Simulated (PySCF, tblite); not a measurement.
# C₆H₁₄OSi: protonation, NMR shifts, electronic excitations, part 2 of 4

tblite 0.8.0 and PySCF 2.14.0. Atoms count from 0. Earlier steps stand in the parts before.

## Step 8: Geometry optimisation at PBE0-D3(BJ)/def2-SVP

This step treats C6H15OSi+, `CC(C)=[O+][Si](C)(C)C`.

Job settings and geometry (Å):

```
{"job": {"xc": "PBE0", "basis": "def2-SVP", "d3": "d3bj", "grid": 1, "kind": "geom"}, "charge": 1, "multiplicity": 1}
C      2.483465     0.248024    -1.664537
C      1.573727    -0.149679    -0.572472
C      2.062407    -1.119304     0.426987
O      0.432304     0.337452    -0.537982
Si    -1.079903     0.343461     0.435759
C     -0.691105     1.771781     1.619578
C     -1.287637    -1.361279     1.244245
C     -2.277666     0.716327    -0.977014
H      1.959992     0.806894    -2.436295
H      2.976744    -0.624260    -2.090968
H      1.662123    -0.902698     1.414570
H      1.702278    -2.112384     0.146858
H      3.147654    -1.158933     0.452916
H     -0.422001     2.675804     1.078405
H      0.120854     1.543546     2.306556
H     -1.564233     2.005662     2.221251
H     -0.620874    -1.525349     2.087556
H     -2.299802    -1.459786     1.626494
H     -1.140866    -2.174392     0.536711
H     -1.970882     1.593377    -1.541970
H     -3.274811     0.910624    -0.594469
H     -2.358921    -0.112340    -1.676638
H      3.275485     0.877580    -1.253000
```

Standard output:

```text
step   0  E = -601.41328165  max force = 0.017445
step   1  E = -601.41786565  max force = 0.007709
step   2  E = -601.41840959  max force = 0.003569
step   3  E = -601.41842803  max force = 0.002978
step   4  E = -601.41862699  max force = 0.002030
step   5  E = -601.41870374  max force = 0.001500
step   6  E = -601.41878637  max force = 0.001406
step   7  E = -601.41881145  max force = 0.000972
step   8  E = -601.41882923  max force = 0.000318
step   9  E = -601.41883451  max force = 0.000406
optimisation converged
```

Wall time 5.5 min (1 thread of Arm Neoverse N1, shared host); peak memory 1.1 GiB.

Step by step:

| step | energy from step 0 (eV) | largest force component (eV/Å) |
| --- | --- | --- |
| 0 | 0.0000 | 0.8971 |
| 1 | -0.1247 | 0.3964 |
| 2 | -0.1395 | 0.1835 |
| 3 | -0.1400 | 0.1531 |
| 4 | -0.1455 | 0.1044 |
| 5 | -0.1475 | 0.0771 |
| 6 | -0.1498 | 0.0723 |
| 7 | -0.1505 | 0.0500 |
| 8 | -0.1510 | 0.0164 |
| 9 | -0.1511 | 0.0209 |

Close pairs (by a distance rule), those that changed most:

| bond | before (Å) | after (Å) | change (Å) |
| --- | --- | --- | --- |
| Si4–C7 | 1.889 | 1.845 | -0.044 |
| Si4–C6 | 1.898 | 1.856 | -0.042 |
| Si4–C5 | 1.895 | 1.854 | -0.041 |
| O3–Si4 | 1.799 | 1.837 | +0.038 |
| C5–H15 | 1.086 | 1.103 | +0.017 |
| C6–H17 | 1.086 | 1.103 | +0.017 |
| C7–H20 | 1.086 | 1.102 | +0.016 |
| C0–H22 | 1.092 | 1.106 | +0.013 |

The end geometry stands in the next job.

| at the end point | value |
| --- | --- |
| point group (found at 0.08 Å tolerance) | C1 |
| rotational constants (GHz, main isotopes) | 2.304, 1.055, 0.963 |

## Step 9: Single point (C6H15OSi+, CC(C)=[O+][Si](C)(C)C): wB97X-D3(BJ)/def2-TZVP

Geometry: PBE0-D3(BJ)/def2-SVP.

Job settings and geometry (Å):

```
{"job": {"kind": "sp", "xc": "wB97X", "basis": "def2-TZVP", "d3": "d3bj", "grid": 2}, "charge": 1, "multiplicity": 1}
C      2.477766     0.040809    -1.769243
C      1.599746    -0.157431    -0.601320
C      2.113887    -0.831371     0.612386
O      0.420459     0.245651    -0.684048
Si    -1.075286     0.322974     0.378941
C     -0.628902     1.576130     1.670589
C     -1.328913    -1.410642     0.990523
C     -2.322090     0.892683    -0.856559
H      1.912809     0.367402    -2.649640
H      3.055302    -0.873870    -1.976030
H      1.652957    -0.441736     1.529302
H      1.841079    -1.900115     0.530294
H      3.207934    -0.777685     0.674608
H     -0.346770     2.538680     1.217440
H      0.175000     1.251832     2.347478
H     -1.521562     1.757155     2.292715
H     -0.609579    -1.715834     1.764023
H     -2.333389    -1.466641     1.442979
H     -1.309121    -2.142354     0.168007
H     -2.025601     1.847067    -1.317019
H     -3.291626     1.047512    -0.356104
H     -2.471841     0.149801    -1.654451
H      3.222806     0.812496    -1.501199
```

Standard output:

```text
coarse grid: 18528 points
cycle   1  E = -602.4393163349  dE =  1.177e+00  |g| = 7.057e-01  |ddm| = 3.251e+00
cycle   2  E = -602.4427339897  dE = -3.418e-03  |g| = 7.933e-01  |ddm| = 8.467e-01
cycle   3  E = -602.5474890859  dE = -1.048e-01  |g| = 9.830e-02  |ddm| = 3.984e-01
cycle   4  E = -602.5493769183  dE = -1.888e-03  |g| = 4.027e-02  |ddm| = 9.483e-02
cycle   5  E = -602.5497322168  dE = -3.553e-04  |g| = 5.456e-03  |ddm| = 4.627e-02
cycle   6  E = -602.5497423587  dE = -1.014e-05  |g| = 2.204e-03  |ddm| = 9.665e-03
cycle   7  E = -602.5497440046  dE = -1.646e-06  |g| = 4.881e-04  |ddm| = 3.099e-03
final grid: 170968 points
cycle   8  E = -602.5317413014  dE = -7.251e-05  |g| = 5.680e-03  |ddm| = 5.374e-02
cycle   9  E = -602.5317411657  dE =  1.358e-07  |g| = 6.045e-03  |ddm| = 7.437e-03
cycle  10  E = -602.5317472647  dE = -6.099e-06  |g| = 7.810e-04  |ddm| = 3.034e-03
cycle  11  E = -602.5317473672  dE = -1.025e-07  |g| = 2.383e-04  |ddm| = 7.195e-04
cycle  12  E = -602.5317473821  dE = -1.490e-08  |g| = 3.362e-05  |ddm| = 2.889e-04
cycle  13  E = -602.5317473825  dE = -3.943e-10  |g| = 1.046e-05  |ddm| = 6.559e-05
converged SCF energy = -602.5317473825
```

It took 98 s on 1 thread of Arm Neoverse N1, shared host; peak memory 1.6 GiB.

## Step 10: Single point (C6H14OSi): wB97X-D3(BJ)/def2-TZVP in water

Geometry: PBE0-D3(BJ)/def2-SVP.

Job settings and geometry (Å):

```
{"job": {"kind": "sp", "xc": "wB97X", "basis": "def2-TZVP", "d3": "d3bj", "grid": 2, "solvent": "water"}, "charge": 0, "multiplicity": 1}
C      2.491623     0.266073    -1.585388
C      1.631646    -0.281509    -0.717566
C      2.046841    -1.149051     0.430681
O      0.299116    -0.104505    -0.877786
Si    -0.948996     0.216637     0.214969
C     -0.434813     1.620793     1.344520
C     -1.379499    -1.317502     1.204738
C     -2.382694     0.700972    -0.877153
H      2.127170     0.881496    -2.409712
H      3.563297     0.090605    -1.489534
H      1.745572    -0.705757     1.394849
H      1.560355    -2.135602     0.362224
H      3.134629    -1.292783     0.448637
H     -0.152408     2.507979     0.756480
H      0.426319     1.345740     1.973338
H     -1.261197     1.904841     2.015788
H     -0.585570    -1.600659     1.911923
H     -2.300861    -1.147519     1.785472
H     -1.559380    -2.172073     0.533462
H     -2.131581     1.588948    -1.477299
H     -3.276239     0.933226    -0.276226
H     -2.639039    -0.114746    -1.570772
```

Standard output:

```text
final grid: 165592 points
cycle   1  E = -602.1653139210  dE = -6.976e-04  |g| = 1.552e-02  |ddm| = 1.428e-01
cycle   2  E = -602.1653891605  dE = -7.524e-05  |g| = 1.076e-02  |ddm| = 4.496e-02
cycle   3  E = -602.1654139439  dE = -2.478e-05  |g| = 3.260e-03  |ddm| = 1.017e-02
cycle   4  E = -602.1654188962  dE = -4.952e-06  |g| = 1.600e-03  |ddm| = 9.393e-03
cycle   5  E = -602.1654199834  dE = -1.087e-06  |g| = 3.535e-04  |ddm| = 3.951e-03
cycle   6  E = -602.1654200754  dE = -9.194e-08  |g| = 1.688e-04  |ddm| = 9.529e-04
cycle   7  E = -602.1654200916  dE = -1.623e-08  |g| = 5.926e-05  |ddm| = 5.002e-04
cycle   8  E = -602.1654200936  dE = -2.039e-09  |g| = 1.621e-05  |ddm| = 1.733e-04
converged SCF energy = -602.1654200936
```

Run time: 85 s. Hardware: 1 thread of Arm Neoverse N1, shared host; peak memory 1.8 GiB.

## Step 11: Single point (C6H15OSi+, CC(C)=[O+][Si](C)(C)C): wB97X-D3(BJ)/def2-TZVP in water

Geometry: PBE0-D3(BJ)/def2-SVP.

Job settings and geometry (Å):

```
{"job": {"kind": "sp", "xc": "wB97X", "basis": "def2-TZVP", "d3": "d3bj", "grid": 2, "solvent": "water"}, "charge": 1, "multiplicity": 1}
C      2.477766     0.040809    -1.769243
C      1.599746    -0.157431    -0.601320
C      2.113887    -0.831371     0.612386
O      0.420459     0.245651    -0.684048
Si    -1.075286     0.322974     0.378941
C     -0.628902     1.576130     1.670589
C     -1.328913    -1.410642     0.990523
C     -2.322090     0.892683    -0.856559
H      1.912809     0.367402    -2.649640
H      3.055302    -0.873870    -1.976030
H      1.652957    -0.441736     1.529302
H      1.841079    -1.900115     0.530294
H      3.207934    -0.777685     0.674608
H     -0.346770     2.538680     1.217440
H      0.175000     1.251832     2.347478
H     -1.521562     1.757155     2.292715
H     -0.609579    -1.715834     1.764023
H     -2.333389    -1.466641     1.442979
H     -1.309121    -2.142354     0.168007
H     -2.025601     1.847067    -1.317019
H     -3.291626     1.047512    -0.356104
H     -2.471841     0.149801    -1.654451
H      3.222806     0.812496    -1.501199
```

Standard output:

```text
final grid: 170968 points
cycle   1  E = -602.6121302803  dE = -1.089e-03  |g| = 1.926e-02  |ddm| = 2.301e-01
cycle   2  E = -602.6122351052  dE = -1.048e-04  |g| = 1.170e-02  |ddm| = 5.913e-02
cycle   3  E = -602.6122654592  dE = -3.035e-05  |g| = 4.479e-03  |ddm| = 1.197e-02
cycle   4  E = -602.6122705961  dE = -5.137e-06  |g| = 1.740e-03  |ddm| = 7.993e-03
cycle   5  E = -602.6122717957  dE = -1.200e-06  |g| = 3.895e-04  |ddm| = 4.539e-03
cycle   6  E = -602.6122718552  dE = -5.954e-08  |g| = 1.214e-04  |ddm| = 6.893e-04
cycle   7  E = -602.6122718631  dE = -7.874e-09  |g| = 3.682e-05  |ddm| = 3.397e-04
converged SCF energy = -602.6122718631
```

Wall time 82 s (1 thread of Arm Neoverse N1, shared host); peak memory 1.9 GiB.

## Step 12: Optimising the geometry with GFN2-xTB

This step treats C₆H₁₅OSi+, `C=C(C)[OH+][Si](C)(C)C`.

Job settings and geometry (Å):

```
{"job": {"kind": "relax", "xc": "GFN2-xTB", "basis": "xTB"}, "charge": 1, "multiplicity": 1}
C      2.507900     0.260000    -1.590700
C      1.620900    -0.272900    -0.740600
C      2.064300    -1.156700     0.433900
O      0.296600    -0.089900    -0.898400
Si    -0.952200     0.212800     0.226300
C     -0.445800     1.619100     1.335700
C     -1.379100    -1.311700     1.193700
C     -2.371200     0.710000    -0.872100
H      2.136200     0.874700    -2.410900
H      3.553900     0.087900    -1.484200
H      1.738700    -0.709700     1.388000
H      1.551900    -2.142300     0.362100
H      3.123500    -1.290400     0.465200
H     -0.145000     2.506100     0.747600
H      0.418800     1.362700     1.973800
H     -1.267600     1.906800     2.036800
H     -0.584400    -1.594500     1.914900
H     -2.304400    -1.158900     1.782000
H     -1.561500    -2.166200     0.541900
H     -2.122300     1.591800    -1.468400
H     -3.283800     0.945800    -0.271100
H     -2.642000    -0.109900    -1.571500
H      0.025700    -0.538000    -1.691200
```

Standard output:

```text
step      E/eV     max force
  0    -703.00918    4.339
  1    -703.32879    1.583
  2    -703.40512    1.355
  3    -703.44772    0.396
  4    -703.47348    0.359
  5    -703.49984    0.345
  6    -703.52037    0.423
  7    -703.53751    0.357
  8    -703.55209    0.200
  9    -703.56193    0.180
 10    -703.56773    0.235
 11    -703.57266    0.272
 12    -703.57771    0.224
 13    -703.58334    0.181
 14    -703.59080    0.254
 15    -703.60043    0.271
 16    -703.61054    0.295
 17    -703.62027    0.237
 18    -703.63110    0.331
 19    -703.63577    0.887
 20    -703.64141    0.671
 21    -703.65374    0.192
 22    -703.65925    0.179
 23    -703.66931    0.169
 24    -703.67144    0.125
 25    -703.67860    0.192
 26    -703.68172    0.234
 27    -703.68516    0.182
 28    -703.68794    0.184
 29    -703.69028    0.171
 30    -703.69240    0.141
 31    -703.69426    0.107
 32    -703.69626    0.063
 33    -703.69684    0.061
 34    -703.69731    0.056
 35    -703.69766    0.046
 36    -703.69816    0.048
 37    -703.69863    0.056
 38    -703.69912    0.059
 39    -703.69953    0.049
 40    -703.69988    0.032
 41    -703.70013    0.031
 42    -703.70035    0.045
 43    -703.70059    0.050
 44    -703.70084    0.039
 45    -703.70105    0.026
 46    -703.70122    0.031
 47    -703.70137    0.037
 48    -703.70154    0.041
 49    -703.70170    0.035
 50    -703.70182    0.022
 51    -703.70189    0.018
 52    -703.70196    0.020
 53    -703.70203    0.017
 54    -703.70209    0.021
 55    -703.70215    0.022
 56    -703.70222    0.020
 57    -703.70231    0.020
 58    -703.70242    0.026
 59    -703.70251    0.023
 60    -703.70257    0.026
 61    -703.70263    0.023
 62    -703.70270    0.018
 63    -703.70277    0.023
 64    -703.70283    0.026
 65    -703.70288    0.021
 66    -703.70293    0.021
 67    -703.70299    0.026
 68    -703.70307    0.025
 69    -703.70314    0.033
 70    -703.70321    0.033
 71    -703.70330    0.026
 72    -703.70338    0.024
 73    -703.70346    0.019
 74    -703.70352    0.020
 75    -703.70359    0.028
 76    -703.70368    0.037
 77    -703.70375    0.027
 78    -703.70378    0.012
 79    -703.70380    0.011
 80    -703.70383    0.017
 81    -703.70386    0.025
 82    -703.70391    0.023
 83    -703.70395    0.016
 84    -703.70399    0.018
 85    -703.70404    0.025
 86    -703.70413    0.041
 87    -703.70424    0.043
 88    -703.70432    0.025
 89    -703.70436    0.014
 90    -703.70439    0.013
 91    -703.70442    0.021
 92    -703.70445    0.021
 93    -703.70447    0.013
 94    -703.70449    0.011
 95    -703.70451    0.010
 96    -703.70454    0.012
 97    -703.70456    0.014
 98    -703.70459    0.017
 99    -703.70462    0.018
100    -703.70466    0.015
101    -703.70471    0.020
102    -703.70478    0.018
103    -703.70483    0.010
```

The steps of the relaxation: (not every step is listed)

| step | energy from step 0 (eV) | largest force (eV/Å) |
| --- | --- | --- |
| 0 | 0.0000 | 4.3387 |
| 1 | -0.3196 | 1.5827 |
| 2 | -0.3959 | 1.3554 |
| 3 | -0.4385 | 0.3964 |
| 4 | -0.4643 | 0.3592 |
| 5 | -0.4907 | 0.3446 |
| 6 | -0.5112 | 0.4229 |
| 7 | -0.5283 | 0.3567 |
| 8 | -0.5429 | 0.2004 |
| 17 | -0.6111 | 0.2369 |
| 26 | -0.6725 | 0.2340 |
| 35 | -0.6885 | 0.0458 |
| 44 | -0.6917 | 0.0388 |
| 53 | -0.6929 | 0.0173 |
| 62 | -0.6935 | 0.0179 |
| 71 | -0.6941 | 0.0265 |
| 80 | -0.6947 | 0.0175 |
| 89 | -0.6952 | 0.0145 |
| 98 | -0.6954 | 0.0168 |
| 99 | -0.6954 | 0.0177 |
| 100 | -0.6955 | 0.0154 |
| 101 | -0.6955 | 0.0196 |
| 102 | -0.6956 | 0.0179 |
| 103 | -0.6957 | 0.0098 |

Distances of close pairs at the start and the end, largest changes first:

| bond | before (Å) | after (Å) | change (Å) |
| --- | --- | --- | --- |
| O3–Si4 | 1.708 | 2.005 | +0.297 |
| C1–O3 | 1.346 | 1.416 | +0.070 |
| C1–C2 | 1.535 | 1.486 | -0.049 |
| Si4–C6 | 1.855 | 1.889 | +0.034 |
| C7–H20 | 1.118 | 1.087 | -0.031 |
| C5–H15 | 1.118 | 1.087 | -0.031 |
| Si4–C7 | 1.862 | 1.893 | +0.031 |
| Si4–C5 | 1.861 | 1.892 | +0.030 |

The next job starts from the end point, and lists it.

## Step 13: Infrared spectrum with GFN2-xTB

Job settings and geometry (Å):

```
{"job": {"kind": "ir", "xc": "GFN2-xTB", "basis": "xTB"}, "charge": 1, "multiplicity": 1}
C      2.478094     0.236599    -1.567336
C      1.651334    -0.353752    -0.726229
C      2.014467    -1.181660     0.453187
O      0.253812    -0.253986    -0.931521
Si    -1.158745     0.230312     0.406049
C     -0.349922     1.674599     1.321482
C     -1.395815    -1.424320     1.286024
C     -2.445682     0.683413    -0.905588
H      2.139328     0.817381    -2.409056
H      3.540806     0.147617    -1.449690
H      1.689561    -0.705850     1.375899
H      1.541170    -2.159113     0.384881
H      3.090193    -1.314427     0.493791
H      0.013213     2.440816     0.638582
H      0.488599     1.369985     1.943697
H     -1.072621     2.151344     1.978536
H     -0.631098    -1.624904     2.033002
H     -2.352422    -1.435445     1.803139
H     -1.402434    -2.257256     0.585337
H     -2.172833     1.568094    -1.478426
H     -3.398377     0.903179    -0.431549
H     -2.627530    -0.129208    -1.606412
H      0.086121     0.152974    -1.795096
```

Standard output:

```text
mode    cm-1     km/mol
  1      24.1      0.24
  2      44.9      0.61
  3      76.8      0.87
  4     103.0      0.52
  5     119.5      1.41
  6     136.4     10.70
  7     139.0     33.98
  8     144.6      4.18
  9     158.4     32.36
 10     172.0      4.40
 11     187.1     10.08
 12     193.2     56.56
 13     203.4      6.13
 14     395.0     11.24
 15     435.8     38.99
 16     475.8      8.20
 17     547.7     78.76
 18     637.7      9.18
 19     712.9      2.11
 20     765.9      3.09
 21     774.3      0.78
 22     788.2      0.12
 23     799.7      7.01
 24     801.3      2.64
 25     829.1    174.72
 26     872.3    184.37
 27     875.5    181.95
 28     877.2    215.99
 29     893.9     68.32
 30     933.0      4.10
 31    1001.5     28.71
 32    1042.5      4.08
 33    1136.5    274.75
 34    1204.0     25.95
 35    1372.0     49.43
 36    1376.0     45.66
 37    1379.7     36.65
 38    1384.9     19.99
 39    1406.3      9.46
 40    1430.1      6.86
 41    1434.6      3.42
 42    1438.3      3.00
 43    1442.7     17.51
 44    1445.0      7.38
 45    1449.9     19.78
 46    1455.8      8.92
 47    1458.2      7.79
 48    1735.1     95.76
 49    3015.4      7.80
 50    3017.9     12.80
 51    3020.9      5.76
 52    3024.0      6.42
 53    3027.1      5.87
 54    3028.2      1.23
 55    3031.4      5.72
 56    3037.4      6.11
 57    3039.7      2.18
 58    3046.1      1.94
 59    3052.9      0.99
 60    3083.8      1.22
 61    3113.1      6.45
 62    3173.6      3.88
 63    3396.5     41.15
ZPE 507.326  H(298)-E 546.392  G(298)-E 405.018 kJ/mol  S 474.17 J/(mol K)
```

Hardware: 1 thread of Arm Neoverse N1, shared host.

The strongest bands and the atoms that carry them (share of the mass-weighted mode):

| cm⁻¹ | km/mol | atoms |
| --- | --- | --- |
| 548 | 78.8 | H22 58 %, O3 25 % |
| 829 | 174.7 | O3 37 %, C2 17 %, C0 11 % |
| 872 | 184.4 | Si4 16 %, H18 12 % |
| 876 | 181.9 | Si4 17 %, H14 14 %, H16 10 % |
| 877 | 216.0 | Si4 24 %, H19 15 % |
| 894 | 68.3 | H9 40 %, H8 33 %, C0 22 % |
| 1136 | 274.8 | H22 57 %, O3 12 %, C1 10 % |
| 1735 | 95.8 | C1 56 %, C0 37 % |

## Step 14: Relaxing the molecule at PBE0-D3(BJ)/def2-SVP

This step treats C₆H₁₅OSi+, `C=C(C)[OH+][Si](C)(C)C`.

The job, as its differences from that of step 13:

```diff
@@ -1,2 +1,2 @@
-{"job": {"kind": "ir", "xc": "GFN2-xTB", "basis": "xTB"}, "charge": 1, "multiplicity": 1}
+{"job": {"xc": "PBE0", "basis": "def2-SVP", "d3": "d3bj", "grid": 1, "kind": "geom"}, "charge": 1, "multiplicity": 1}
 C      2.478094     0.236599    -1.567336
```

Standard output:

```text
step   0  E = -601.36983244  max force = 0.017792
step   1  E = -601.36006684  max force = 0.066239
step   2  E = -601.37203321  max force = 0.032789
step   3  E = -601.37612224  max force = 0.012356
step   4  E = -601.37688482  max force = 0.007262
step   5  E = -601.37701243  max force = 0.003007
step   6  E = -601.37712562  max force = 0.000722
step   7  E = -601.37714941  max force = 0.000375
step   8  E = -601.37718723  max force = 0.000876
step   9  E = -601.37724120  max force = 0.001744
step  10  E = -601.37726693  max force = 0.001366
step  11  E = -601.37729269  max force = 0.000508
step  12  E = -601.37730436  max force = 0.000449
optimisation converged
```

It took 7.2 min on 1 thread of Arm Neoverse N1, shared host; peak memory 1.1 GiB.

Along the way: (the energy doesn't fall at every step)

| step | energy from step 0 (eV) | largest force component (eV/Å) |
| --- | --- | --- |
| 0 | 0.0000 | 0.9149 |
| 1 | 0.2657 | 3.4061 |
| 2 | -0.0599 | 1.6861 |
| 3 | -0.1712 | 0.6354 |
| 4 | -0.1919 | 0.3734 |
| 5 | -0.1954 | 0.1546 |
| 6 | -0.1985 | 0.0371 |
| 7 | -0.1991 | 0.0193 |
| 8 | -0.2001 | 0.0450 |
| 9 | -0.2016 | 0.0897 |
| 10 | -0.2023 | 0.0702 |
| 11 | -0.2030 | 0.0261 |
| 12 | -0.2033 | 0.0231 |

Close pairs (by a distance rule), those that changed most:

| bond | before (Å) | after (Å) | change (Å) |
| --- | --- | --- | --- |
| O3–Si4 | 2.005 | 1.889 | -0.115 |
| Si4–C5 | 1.892 | 1.848 | -0.044 |
| Si4–C6 | 1.889 | 1.846 | -0.043 |
| Si4–C7 | 1.893 | 1.851 | -0.041 |
| C1–O3 | 1.416 | 1.441 | +0.025 |
| C0–H9 | 1.073 | 1.091 | +0.018 |
| C7–H20 | 1.087 | 1.103 | +0.017 |
| C5–H15 | 1.087 | 1.103 | +0.016 |

The final coordinates are the input of the step that follows.

| at the end point | value |
| --- | --- |
| point group (found at 0.08 Å tolerance) | C1 |
| rotational constants (GHz, main isotopes) | 2.274, 1.097, 0.988 |

## Step 15: Single point (C₆H₁₅OSi+, C=C(C)[OH+][Si](C)(C)C): wB97X-D3(BJ)/def2-TZVP

Geometry: PBE0-D3(BJ)/def2-SVP.

Job settings and geometry (Å):

```
{"job": {"kind": "sp", "xc": "wB97X", "basis": "def2-TZVP", "d3": "d3bj", "grid": 2}, "charge": 1, "multiplicity": 1}
C      2.477995     0.322536    -1.464984
C      1.690957    -0.359898    -0.645394
C      2.034383    -1.229303     0.502721
O      0.271016    -0.313333    -0.885946
Si    -1.099325     0.212156     0.303916
C     -0.341817     1.628305     1.217341
C     -1.464084    -1.320115     1.267461
C     -2.381148     0.667392    -0.951909
H      2.091992     0.937397    -2.282009
H      3.559869     0.268234    -1.338192
H      1.632600    -0.836788     1.450315
H      1.640469    -2.247119     0.358206
H      3.125008    -1.285030     0.603432
H     -0.009873     2.422489     0.531672
H      0.507911     1.328165     1.847870
H     -1.104766     2.063557     1.884407
H     -0.665537    -1.588451     1.973229
H     -2.380986    -1.149972     1.856627
H     -1.655230    -2.175696     0.602030
H     -2.064967     1.497883    -1.602373
H     -3.283247     1.009687    -0.417251
H     -2.687025    -0.189023    -1.573085
H      0.081335    -0.131071    -1.820993
```

Standard output:

```text
coarse grid: 18528 points
cycle   1  E = -602.4360302168  dE =  1.133e+00  |g| = 5.290e-01  |ddm| = 3.262e+00
cycle   2  E = -602.4784750216  dE = -4.244e-02  |g| = 3.859e-01  |ddm| = 7.919e-01
cycle   3  E = -602.5060494353  dE = -2.757e-02  |g| = 6.985e-02  |ddm| = 2.362e-01
cycle   4  E = -602.5072600623  dE = -1.211e-03  |g| = 2.640e-02  |ddm| = 8.320e-02
cycle   5  E = -602.5074202543  dE = -1.602e-04  |g| = 4.172e-03  |ddm| = 2.796e-02
cycle   6  E = -602.5074275381  dE = -7.284e-06  |g| = 2.074e-03  |ddm| = 8.020e-03
final grid: 170968 points
cycle   7  E = -602.4895613317  dE = -7.852e-05  |g| = 5.111e-03  |ddm| = 5.503e-02
cycle   8  E = -602.4895634642  dE = -2.133e-06  |g| = 4.259e-03  |ddm| = 7.304e-03
cycle   9  E = -602.4895666981  dE = -3.234e-06  |g| = 5.980e-04  |ddm| = 2.228e-03
cycle  10  E = -602.4895667615  dE = -6.337e-08  |g| = 2.642e-04  |ddm| = 6.798e-04
cycle  11  E = -602.4895667769  dE = -1.541e-08  |g| = 5.704e-05  |ddm| = 2.646e-04
cycle  12  E = -602.4895667778  dE = -8.968e-10  |g| = 2.240e-05  |ddm| = 7.769e-05
converged SCF energy = -602.4895667778
```

Wall time 91 s (1 thread of Arm Neoverse N1, shared host); peak memory 1.6 GiB.

(Continued in part 3 of 4.)
